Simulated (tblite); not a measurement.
# C2H7FSn (SMILES C[CH2][SnH2][F]): GFN2-xTB

Aim: the vertical ionisation energy of C2H7FSn at GFN2-xTB, from 2 runs. 

Program for the calculation: tblite 0.8.0.

12 further runs of the same task are left out: 12 set aside as unsound or not needed.

## (1) The system as given

C2H7FSn: 11 atoms, total charge 0, spin state singlet. SMILES: `C[CH2][SnH2][F]`. The coordinates come from a PBE0-D4/def2-TZVP relaxation. This is one conformer, not always the lowest.

Bond lengths: C1–C2 1.522 Å, C2–Sn3 2.136 Å, Sn3–F4 1.935 Å, C1–H5 1.093 Å, C1–H6 1.094 Å, C1–H7 1.092 Å, C2–H8 1.094 Å, C2–H9 1.093 Å, Sn3–H10 1.708 Å, Sn3–H11 1.707 Å. Some angles: C1–C2–Sn3 112.3°, C2–Sn3–F4 103.2°, C1–C2–H8 111.6°, C1–C2–H9 111.3°, Sn3–C2–H8 107.9°, Sn3–C2–H9 106.5°, C2–C1–H5 111.8°, C2–C1–H6 111.0°, C2–C1–H7 111.4°, C2–Sn3–H10 114.5°.

## (2) Energy and gradient at GFN2-xTB

The input, job.py:

```python
import json
import numpy as np
from tblite.interface import Calculator
from tblite.interface import symbols_to_numbers

geometry = """
C     -0.627300     1.324500     0.231200
C     -0.284900    -0.048600     0.792400
Sn     0.869700    -1.217300    -0.573100
F     -0.206700    -1.207100    -2.180700
H      0.269500     1.919500     0.040600
H     -1.250600     1.889600     0.930100
H     -1.174600     1.245500    -0.710500
H      0.277100     0.028100     1.727300
H     -1.187100    -0.625200     1.009800
H      2.339700    -0.494100    -1.057800
H      1.040700    -2.871900    -0.188700
"""
lines = [l.split() for l in geometry.strip().splitlines()]
symbols = [l[0] for l in lines]
numbers = np.array(symbols_to_numbers(symbols))
positions = np.array([l[1:4] for l in lines], float) / 0.52917721

calculator = Calculator("GFN2-xTB", numbers, positions, charge=0, uhf=0)
calculator.set("verbosity", 0)
calculator.set("accuracy", 0.1)
calculator.add("spin-polarization", 1.0)
result = calculator.singlepoint()

print(f"Total energy: {result.get('energy'):.8f} Eh")
eps = np.atleast_2d(result.get("orbital-energies")) * 27.211386
occ = np.atleast_2d(result.get("orbital-occupations"))
filled = occ.sum(axis=0) if eps.shape[0] == 1 else occ[0]
homo = np.nonzero(filled > 0.5)[0].max()
print(f"HOMO {eps[0, homo]:.4f} eV")
if homo + 1 < eps.shape[1]:
    print(f"LUMO {eps[0, homo + 1]:.4f} eV, gap {eps[0, homo + 1] - eps[0, homo]:.4f} eV")
mu = result.get("dipole") * 2.541746
print(f"|mu|: {np.linalg.norm(mu):.4f} D, components " + " ".join(f"{c:.4f}" for c in mu))
q = result.get("charges")
g = result.get("gradient")
print("atom     charge      dE/dx        dE/dy        dE/dz   (Eh/bohr)")
for i, s in enumerate(symbols):
    print(f"{s:<2}{i + 1:<3} {q[i]:9.4f} {g[i, 0]:12.7f} {g[i, 1]:12.7f} {g[i, 2]:12.7f}")
print(f"gradient norm {np.linalg.norm(g):.6f} Eh/bohr")
out = {k: np.asarray(result.get(k)).tolist() for k in ("energy", "gradient", "charges", "dipole", "orbital-energies", "orbital-occupations")}
out.update(symbols=symbols, positions=(positions * 0.529177210903).tolist())
json.dump(out, open("results.json", "w"))
```

Started as:

```sh
python job.py
```

Log:

```text
Total energy: -14.67184096 Eh
HOMO -11.4317 eV
LUMO -6.0469 eV, gap 5.3848 eV
|mu|: 4.0239 D, components 0.7047 1.1744 3.7836
atom     charge      dE/dx        dE/dy        dE/dz   (Eh/bohr)
C 1     -0.0981    0.0010251   -0.0030584   -0.0001628
C 2     -0.0750    0.0057982   -0.0059327   -0.0063100
Sn3      0.2626   -0.0089318    0.0030307   -0.0021354
F 4     -0.3175    0.0012858    0.0008782    0.0043389
H 5      0.0400    0.0009461    0.0026803   -0.0009934
H 6      0.0414   -0.0016313    0.0030261    0.0003959
H 7      0.0554   -0.0010964    0.0015295   -0.0024600
H 8      0.0347    0.0017599   -0.0019622    0.0021183
H 9      0.0496    0.0003687   -0.0023571    0.0005333
H 10     0.0034    0.0013099    0.0027864    0.0019542
H 11     0.0036   -0.0008342   -0.0006211    0.0027209
gradient norm 0.017426 Eh/bohr
```

Wall time 0.24 s (1 thread of Intel Xeon at 2.70GHz, shared host).

## (3) The doublet cation

The input, xtb_job.py:

```python
# GFN2-xTB energy and gradient with ASE
import json
import numpy as np
from ase import Atoms
from ase.units import Bohr
from tblite.ase import TBLite
from ase.units import kJ, mol as mol_
from ase.units import Debye

mol = Atoms(["C", "C", "Sn", "F", "H", "H", "H", "H", "H", "H", "H"], positions=Bohr * np.array([
    [-1.185425, 2.502942, 0.436905],
    [-0.538383, -0.091841, 1.497419],
    [1.643495, -2.300364, -1.083002],
    [-0.390606, -2.281088, -4.120926],
    [0.509281, 3.627329, 0.076723],
    [-2.363291, 3.570826, 1.757634],
    [-2.219672, 2.353654, -1.342650],
    [0.523643, 0.053101, 3.264124],
    [-2.243294, -1.181457, 1.908245],
    [4.421392, -0.933714, -1.998952],
    [1.966638, -5.427104, -0.356591],
]))
start = mol.get_positions()

mol.calc = TBLite(
    method="GFN2-xTB",
    charge=1,
    multiplicity=2,
    accuracy=0.1,
    spin_polarization=1.0,
)
print(f"E: {mol.get_potential_energy() / (kJ / mol_):.6f} kJ/mol")
print(f"Dipole: {np.linalg.norm(mol.get_dipole_moment()) / Debye:.4f} D")
print("Charges:", np.round(mol.get_charges(), 4))
print("Forces (eV/angstrom):")
for a, F in zip(mol, mol.get_forces()):
    print(f"{a.symbol:<2} {F[0]:11.6f} {F[1]:11.6f} {F[2]:11.6f}")
json.dump(dict(energy=mol.get_potential_energy(), forces=mol.get_forces().tolist(), dipole=mol.get_dipole_moment().tolist(), charges=mol.get_charges().tolist(),
               symbols=mol.get_chemical_symbols(), start=start.tolist(), final=mol.positions.tolist()), open("results.json", "w"))
```

Started as:

```sh
python xtb_job.py
```

Log:

```text
------------------------------------------------------------
  cycle        total energy    energy error   density error
------------------------------------------------------------
      1     -13.81685962984  -1.3925679E+01   2.0723045E-01
      2     -13.40445614063   4.1240349E-01   3.3250578E-01
      3     -14.13572459840  -7.3126846E-01   1.2106031E-01
      4     -14.14920411070  -1.3479512E-02   1.2274571E-01
      5     -14.12492512886   2.4278982E-02   1.1975193E-01
      6     -14.11239690576   1.2528223E-02   6.4314963E-02
      7     -14.15115009501  -3.8753189E-02   3.4389142E-02
      8     -14.15118284106  -3.2746049E-05   1.7985204E-02
      9     -14.15128762952  -1.0478847E-04   1.3638023E-02
     10     -14.15161830135  -3.3067183E-04   9.4951720E-03
     11     -14.15181582707  -1.9752572E-04   9.7852855E-03
     12     -14.15189199664  -7.6169574E-05   7.8055230E-03
     13     -14.15194060346  -4.8606816E-05   5.7398725E-03
     14     -14.15196259856  -2.1995104E-05   3.9875937E-03
     15     -14.15197364591  -1.1047351E-05   1.9557877E-03
     16     -14.15197607223  -2.4263229E-06   4.7907260E-04
     17     -14.15197614420  -7.1962733E-08   1.3724925E-04
     18     -14.15197620827  -6.4078955E-08   5.1597268E-05
     19     -14.15197621182  -3.5423557E-09   1.6887900E-05
     20     -14.15197621386  -2.0393465E-09   1.5521863E-05
     21     -14.15197621421  -3.4999204E-10   4.5361948E-06
     22     -14.15197621421  -3.9204195E-12   3.3499061E-06
     23     -14.15197621422  -7.2013506E-12   7.2986324E-07
------------------------------------------------------------

 total:                                   0.017 sec
E: -37156.008438 kJ/mol
Dipole: 3.8659 D
Charges: [-0.1238 -0.0374  0.3568 -0.2142  0.1254  0.1903  0.1421  0.1322  0.1434
  0.1375  0.1477]
Forces (eV/angstrom):
C     0.808548   -1.118081   -0.396796
C    -1.695634    2.334064    1.371884
Sn    1.272218   -1.247416   -1.104255
F    -0.049901    0.118013    0.154930
H     0.043779    0.125643    0.211736
H    -0.088930   -0.081417    0.160616
H    -0.298492    0.005510    0.048439
H     0.396743   -0.076097   -0.177474
H    -0.082182   -0.291761   -0.346924
H    -0.089341    0.243166   -0.012887
H    -0.216808   -0.011622    0.090733
```

It took 0.3 s on 1 thread of Intel Xeon at 2.70GHz, shared host.

## (4) What came out

At GFN2-xTB:

```
                                          quantity         value
                     singlet C2H7FSn: total energy  -14.67184 Eh
                    singlet C2H7FSn: dipole moment        4.02 D
                      singlet C2H7FSn: HOMO energy     -11.43 eV
                      singlet C2H7FSn: LUMO energy      -6.05 eV
                    singlet C2H7FSn: HOMO–LUMO gap       5.38 eV
         singlet C2H7FSn: largest force on an atom    0.536 eV/Å
                      doublet cation: total energy  -14.15198 Eh
          doublet cation: largest force on an atom    3.195 eV/Å
vertical ionisation energy (to the doublet cation)     14.146 eV
```

**Reading.** Removing an electron at fixed nuclei costs 14.15 eV (1365 kJ/mol). The largest force (singlet C2H7FSn) is 0.54 eV/Å: the shape isn't a stationary point for this species at this level. xTB total energies overstate such differences by several eV unless an empirical shift is taken off; none is applied here. Mulliken charges (singlet C2H7FSn) run from -0.32 on F4 to +0.26 on Sn3. Mulliken charges (doublet cation) run from -0.21 on F4 to +0.36 on Sn3.
